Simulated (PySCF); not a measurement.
# C3H9AsBN: geometry, NMR shifts, spin-spin couplings, electronic excitations and core binding energies, part 2 of 2

PySCF 2.14.0. Atoms count from 0.

### Step 6. Nuclear shieldings: HF/pcSseg-2

What the job is given:

```
{"job": {"kind": "nmr", "xc": "HF", "basis": "pcSseg-2", "pop": false}, "charge": 0, "multiplicity": 1}
C     -1.590348     1.176868     2.315916
C     -1.815209     0.525134     1.311975
B     -2.088648    -0.323533     0.062049
N     -1.621870     0.084315    -1.183026
As     1.730234    -0.870269    -1.484426
C      1.879925    -0.326646     0.403650
H     -1.394134     1.750503     3.203792
H     -2.698283    -1.363697     0.147815
H     -1.115375     0.948266    -1.330645
H     -1.760407    -0.460537    -2.023555
H      1.531082     0.540748    -2.037936
H      3.229320    -0.821728    -1.777393
H      2.230323    -1.190476     0.985791
H      0.884493    -0.043375     0.772943
H      2.573596     0.511512     0.545664
```

Level: GIAO HF/pcSseg-2 NMR shielding, non-relativistic, gas phase.

The program printed:

```text
final grid: 117248 points
cycle   1  E = -2432.1721874800  dE = -4.453e-01  |g| = 6.478e-01  |ddm| = 2.947e+00
cycle   2  E = -2432.2390851989  dE = -6.690e-02  |g| = 3.128e-01  |ddm| = 5.403e-01
cycle   3  E = -2432.2473351027  dE = -8.250e-03  |g| = 8.493e-02  |ddm| = 1.716e-01
cycle   4  E = -2432.2489144896  dE = -1.579e-03  |g| = 1.681e-02  |ddm| = 9.561e-02
cycle   5  E = -2432.2490113287  dE = -9.684e-05  |g| = 6.527e-03  |ddm| = 2.691e-02
cycle   6  E = -2432.2490268753  dE = -1.555e-05  |g| = 2.155e-03  |ddm| = 9.644e-03
cycle   7  E = -2432.2490300115  dE = -3.136e-06  |g| = 8.727e-04  |ddm| = 4.183e-03
cycle   8  E = -2432.2490309339  dE = -9.225e-07  |g| = 4.643e-04  |ddm| = 1.548e-03
cycle   9  E = -2432.2490313147  dE = -3.808e-07  |g| = 2.300e-04  |ddm| = 9.873e-04
cycle  10  E = -2432.2490314187  dE = -1.040e-07  |g| = 7.386e-05  |ddm| = 6.417e-04
cycle  11  E = -2432.2490314268  dE = -8.051e-09  |g| = 1.966e-05  |ddm| = 2.056e-04
cycle  12  E = -2432.2490314271  dE = -3.220e-10  |g| = 7.225e-06  |ddm| = 5.802e-05
converged SCF energy = -2432.2490314271

GIAO shielding tensors (ppm)
atom      isotropic    diamagn.    paramagn.     s11        s22        s33       span
  0 C       81.208     264.042    -182.834      9.734     25.001    208.888    199.154
  1 C      103.185     264.689    -161.504     -8.548      6.159    311.944    320.492
  2 B       81.149     195.511    -114.362     44.992     70.355    128.101     83.109
  3 N      160.100     321.287    -161.187     49.833    200.133    230.334    180.502
  4 As    1786.516    2875.930   -1089.414   1671.217   1791.134   1897.195    225.978
  5 C      194.302     240.690     -46.388    186.755    194.419    201.734     14.979
  6 H       28.423      34.076      -5.653     24.161     24.805     36.302     12.141
  7 H       27.296      26.481       0.816     25.395     27.439     29.055      3.659
  8 H       27.831      35.292      -7.461     24.613     26.008     32.873      8.261
  9 H       27.639      30.771      -3.133     23.307     25.545     34.063     10.756
 10 H       28.937      32.524      -3.587     22.730     25.355     38.726     15.996
 11 H       28.624      29.724      -1.101     21.786     23.978     40.107     18.321
 12 H       31.236      31.122       0.114     26.173     28.014     39.521     13.348
 13 H       30.377      35.816      -5.439     23.099     27.372     40.661     17.562
 14 H       30.322      31.605      -1.283     24.300     27.993     38.673     14.373
```

Wall time 51 s (1 thread, shared host).

Key values: δ C0 110.3, C1 88.3, C5 -2.8, B2 33.4, H7 4.39, H9 4.04 ppm.

### Step 7. Core holes by ΔSCF: SCAN, X2C

Same as in step 6 but for these lines:

```diff
@@ -1,2 +1,2 @@
-{"job": {"kind": "nmr", "xc": "HF", "basis": "pcSseg-2", "pop": false}, "charge": 0, "multiplicity": 1}
+{"job": {"kind": "xps"}, "charge": 0, "multiplicity": 1}
 C     -1.590348     1.176868     2.315916
```

With the program's defaults for keys left out, this is: delta-SCF UKS SCAN, pcX-2 on the ionised atom, pcseg-1 elsewhere, spin-free X2C.

The program printed:

```text
ground state, core basis on atom 0 (C), 173 functions
  cycle   1  E = -2454.58312378  |g| = 5.83e-01
  cycle   2  E = -2454.47970376  |g| = 8.28e-01
  cycle   3  E = -2454.65019297  |g| = 2.88e-01
  cycle   4  E = -2454.67255234  |g| = 6.42e-02
  cycle   5  E = -2454.67355875  |g| = 2.67e-02
  cycle   6  E = -2454.67375216  |g| = 6.79e-03
  cycle   7  E = -2454.67376362  |g| = 3.16e-03
  cycle   8  E = -2454.67376792  |g| = 1.15e-03
  cycle   9  E = -2454.67376619  |g| = 2.24e-04
  E(ground) = -2454.58597991 Eh
hole in C 1s of atom 0
  cycle   1  E = -2443.42451114  |g| = 1.50e+00
  cycle   2  E = -2439.27861115  |g| = 2.53e+00
  cycle   3  E = -2443.53954577  |g| = 8.28e-01
  cycle   4  E = -2443.71200705  |g| = 7.76e-01
  cycle   5  E = -2443.97843410  |g| = 2.25e-01
  cycle   6  E = -2444.00018566  |g| = 6.93e-02
  cycle   7  E = -2444.00319196  |g| = 3.94e-02
  cycle   8  E = -2444.00414721  |g| = 1.77e-02
  cycle   9  E = -2444.00450502  |g| = 8.31e-03
  cycle  10  E = -2444.00470095  |g| = 6.14e-03
  cycle  11  E = -2444.00477785  |g| = 3.52e-03
  cycle  12  E = -2444.00479224  |g| = 2.07e-03
  cycle  13  E = -2444.00479502  |g| = 7.50e-04
  cycle  14  E = -2444.00479556  |g| = 4.65e-04
  E(ion) = -2443.91661200 Eh   <S^2> = 0.8592   hole on atom = 1.000   binding energy = 290.328 eV
ground state, core basis on atom 1 (C), 173 functions
  cycle   1  E = -2454.67342493  |g| = 6.71e-02
  cycle   2  E = -2454.67069252  |g| = 1.07e-01
  cycle   3  E = -2454.67321906  |g| = 4.55e-02
  cycle   4  E = -2454.67378297  |g| = 5.13e-03
  cycle   5  E = -2454.67379256  |g| = 6.45e-04
  cycle   6  E = -2454.67379368  |g| = 2.59e-04
  E(ground) = -2454.58614987 Eh
hole in C 1s of atom 1
  cycle   1  E = -2443.44035999  |g| = 1.50e+00
  cycle   2  E = -2437.76332743  |g| = 2.58e+00
  cycle   3  E = -2436.28592677  |g| = 2.05e+00
  cycle   4  E = -2443.81372475  |g| = 6.04e-01
  cycle   5  E = -2443.60429918  |g| = 9.00e-01
  cycle   6  E = -2443.92559922  |g| = 2.52e-01
  cycle   7  E = -2444.00502441  |g| = 5.37e-02
  cycle   8  E = -2444.00693290  |g| = 3.17e-02
  cycle   9  E = -2444.00789133  |g| = 2.14e-02
  cycle  10  E = -2444.00850395  |g| = 1.48e-02
  cycle  11  E = -2444.00890155  |g| = 9.60e-03
  cycle  12  E = -2444.00905153  |g| = 4.72e-03
  cycle  13  E = -2444.00909123  |g| = 2.05e-03
  cycle  14  E = -2444.00910249  |g| = 1.19e-03
  cycle  15  E = -2444.00910228  |g| = 5.66e-04
  cycle  16  E = -2444.00910493  |g| = 3.02e-04
  E(ion) = -2443.92040227 Eh   <S^2> = 0.8787   hole on atom = 1.000   binding energy = 290.230 eV
ground state, core basis on atom 2 (B), 173 functions
  cycle   1  E = -2454.66352613  |g| = 5.29e-02
  cycle   2  E = -2454.66220372  |g| = 7.51e-02
  cycle   3  E = -2454.66329290  |g| = 4.15e-02
  cycle   4  E = -2454.66374523  |g| = 1.01e-02
  cycle   5  E = -2454.66376951  |g| = 2.67e-03
  cycle   6  E = -2454.66377306  |g| = 2.49e-04
  E(ground) = -2454.57682847 Eh
hole in B 1s of atom 2
  cycle   1  E = -2447.05032043  |g| = 1.17e+00
  cycle   2  E = -2445.09323384  |g| = 1.90e+00
  cycle   3  E = -2447.15962233  |g| = 6.90e-01
  cycle   4  E = -2447.32187236  |g| = 4.70e-01
  cycle   5  E = -2447.36591655  |g| = 3.07e-01
  cycle   6  E = -2447.45117351  |g| = 1.05e-01
  cycle   7  E = -2447.45803852  |g| = 6.15e-02
  cycle   8  E = -2447.45881495  |g| = 4.64e-02
  cycle   9  E = -2447.46141721  |g| = 1.08e-02
  cycle  10  E = -2447.46156088  |g| = 9.70e-03
  cycle  11  E = -2447.46176199  |g| = 5.77e-03
  cycle  12  E = -2447.46187424  |g| = 3.41e-03
  cycle  13  E = -2447.46190169  |g| = 4.03e-03
  cycle  14  E = -2447.46193160  |g| = 2.02e-03
  cycle  15  E = -2447.46194053  |g| = 2.01e-03
  cycle  16  E = -2447.46194715  |g| = 1.01e-03
  cycle  17  E = -2447.46195044  |g| = 4.65e-04
  E(ion) = -2447.37562045 Eh   <S^2> = 0.9472   hole on atom = 1.000   binding energy = 195.955 eV
ground state, core basis on atom 3 (N), 173 functions
  cycle   1  E = -2454.68241020  |g| = 7.19e-02
  cycle   2  E = -2454.68240997  |g| = 9.36e-03
  cycle   3  E = -2454.68237387  |g| = 1.53e-02
  cycle   4  E = -2454.68242821  |g| = 3.91e-03
  cycle   5  E = -2454.68243011  |g| = 1.01e-03
  cycle   6  E = -2454.68243390  |g| = 1.35e-04
  E(ground) = -2454.59228112 Eh
hole in N 1s of atom 3
  cycle   1  E = -2439.08204209  |g| = 1.86e+00
  cycle   2  E = -2436.74260160  |g| = 2.54e+00
  cycle   3  E = -2439.49093346  |g| = 6.92e-01
  cycle   4  E = -2439.44853042  |g| = 7.16e-01
  cycle   5  E = -2439.74987227  |g| = 2.55e-01
  cycle   6  E = -2439.78548692  |g| = 5.26e-02
  cycle   7  E = -2439.78702158  |g| = 1.76e-02
  cycle   8  E = -2439.78719301  |g| = 6.18e-03
  cycle   9  E = -2439.78721539  |g| = 2.67e-03
  cycle  10  E = -2439.78722019  |g| = 1.14e-03
  cycle  11  E = -2439.78721993  |g| = 5.06e-04
  cycle  12  E = -2439.78721973  |g| = 3.48e-04
  E(ion) = -2439.69606273 Eh   <S^2> = 0.7645   hole on atom = 1.000   binding energy = 405.347 eV
ground state, core basis on atom 5 (C), 173 functions
  cycle   1  E = -2454.67054695  |g| = 5.64e-02
  cycle   2  E = -2454.67050140  |g| = 1.93e-02
  cycle   3  E = -2454.67037230  |g| = 2.88e-02
  cycle   4  E = -2454.67057921  |g| = 8.62e-03
  cycle   5  E = -2454.67059954  |g| = 1.17e-03
  cycle   6  E = -2454.67059996  |g| = 2.45e-04
  E(ground) = -2454.58202100 Eh
hole in C 1s of atom 5
  cycle   1  E = -2443.42450510  |g| = 1.51e+00
  cycle   2  E = -2442.60563729  |g| = 1.87e+00
  cycle   3  E = -2443.93919963  |g| = 3.59e-01
  cycle   4  E = -2443.98011551  |g| = 1.86e-01
  cycle   5  E = -2443.98865841  |g| = 1.48e-01
  cycle   6  E = -2444.00053712  |g| = 2.31e-02
  cycle   7  E = -2444.00079009  |g| = 1.08e-02
  cycle   8  E = -2444.00084681  |g| = 4.99e-03
  cycle   9  E = -2444.00085735  |g| = 1.52e-03
  cycle  10  E = -2444.00086072  |g| = 6.28e-04
  cycle  11  E = -2444.00086082  |g| = 1.58e-04
  E(ion) = -2443.91157989 Eh   <S^2> = 0.7706   hole on atom = 1.000   binding energy = 290.357 eV
```

Wall time 50 s (1 thread, shared host).

The holes in one table. −ε is the ground-state orbital energy:

```csv
hole,stands for,ΔSCF (eV),−ε (eV),⟨S²⟩
C1s on C0,C0,290.33 (doubtful),273.7,0.859
C1s on C1,C1,290.23 (doubtful),273.3,0.879
B1s on B2,B2,195.95 (doubtful),180.2,0.947
N1s on N3,N3,405.35,386.4,0.764
C1s on C5,C5,290.36,273.7,0.771
```

Doubtful: the ion did not converge, its hole moved, or its ⟨S²⟩ is well above 0.75.

### Step 8. Side by side: NMR shifts

Shifts (ppm) of some atoms, chosen among heavy atoms and hydrogens apart, with basis size and wall time:

```csv
run,C0,C1,H8,H6,B2,N3,As4,functions,time
PBE0/pcSseg-1,104.6,93.8,4.24,2.87,28.8,128.5,208,171,21 s
HF/pcSseg-2,110.3,88.3,3.85,3.26,33.4,100.6,185,369,51 s
```

### Step 9. Summary of results

The summary covers parts 1 to 2.

```
                                                    quantity                                                     value
                                                 point group                                                        C1
                        rotational constants (main isotopes)                                      3.53, 0.81, 0.69 GHz
                      13C shifts against TMS (PBE0/pcSseg-1)                                     104.6, 93.8, -2.2 ppm
                       1H shifts against TMS (PBE0/pcSseg-1)  4.61, 4.42, 4.24, 3.10, 2.87, 2.72, 1.45, 1.35, 0.48 ppm
                 11B shifts against BF3·OEt2 (PBE0/pcSseg-1)                                                  28.8 ppm
                      15N shifts against NH3 (PBE0/pcSseg-1)                                                 128.5 ppm
                    75As shifts against AsH3 (PBE0/pcSseg-1)                                                   208 ppm
        largest coupling of the table (B3LYP/pcSseg-1+pcJ-1)                                   1J(C,H) C0–H6, 261.9 Hz
                        lowest singlet (CAM-B3LYP/def2-SVPD)                               5.20 eV (238 nm), f = 0.000
                    brightest single state of those computed                              state 10, 7.72 eV, f = 0.241
                                              lowest triplet                                                   4.50 eV
                           vertical ionisation energy (ΔSCF)                                                   9.43 eV
                            N1s binding energies, SCAN/pcX-2                                              N3 405.35 eV
C1s binding energies, SCAN/pcX-2 (standing for 1 of 3 atoms)                                              C5 290.36 eV
                                    range of the shift of N3                                        100.6 to 128.5 ppm
```

Over 10 steps the energy fell by 0.116 eV; of the close pairs, B2–As4 changed most, 3.990 to 4.156 Å. The structure rearranged or came apart on optimisation; the results belong to the end geometry, not to the formula as drawn. Shifts at one fixed geometry are not the observed spectrum, which averages over the motion. At PBE0/pcSseg-1: The widest tensor belongs to C1: span 307 ppm, with a paramagnetic part of -168 ppm. Of the pairs tabulated at B3LYP/pcSseg-1+pcJ-1, C0–H6 couples most strongly (261.9 Hz; Fermi contact 262.9 Hz). The first singlet state (HOMO−2→LUMO 0.84, HOMO−1→LUMO 0.10) lies at 5.20 eV and is dark; of the 10 states computed, the strongest absorption comes from state 10 at 7.72 eV (the last computed, so partners may be missing). The lowest triplet lies 0.70 eV below the lowest singlet (triplets in Tamm-Dancoff, singlets in full TDDFT). ΔSCF puts the ionisation energy at 9.43 eV, 0.95 eV above −ε(HOMO). In ppm, N3 moves most: its shift spreads over 27.9 ppm, from 100.6 (HF/pcSseg-2) to 128.5 (PBE0/pcSseg-1). Spin-orbit coupling is left out, which matters for shieldings and couplings at and beside the heavy atoms.
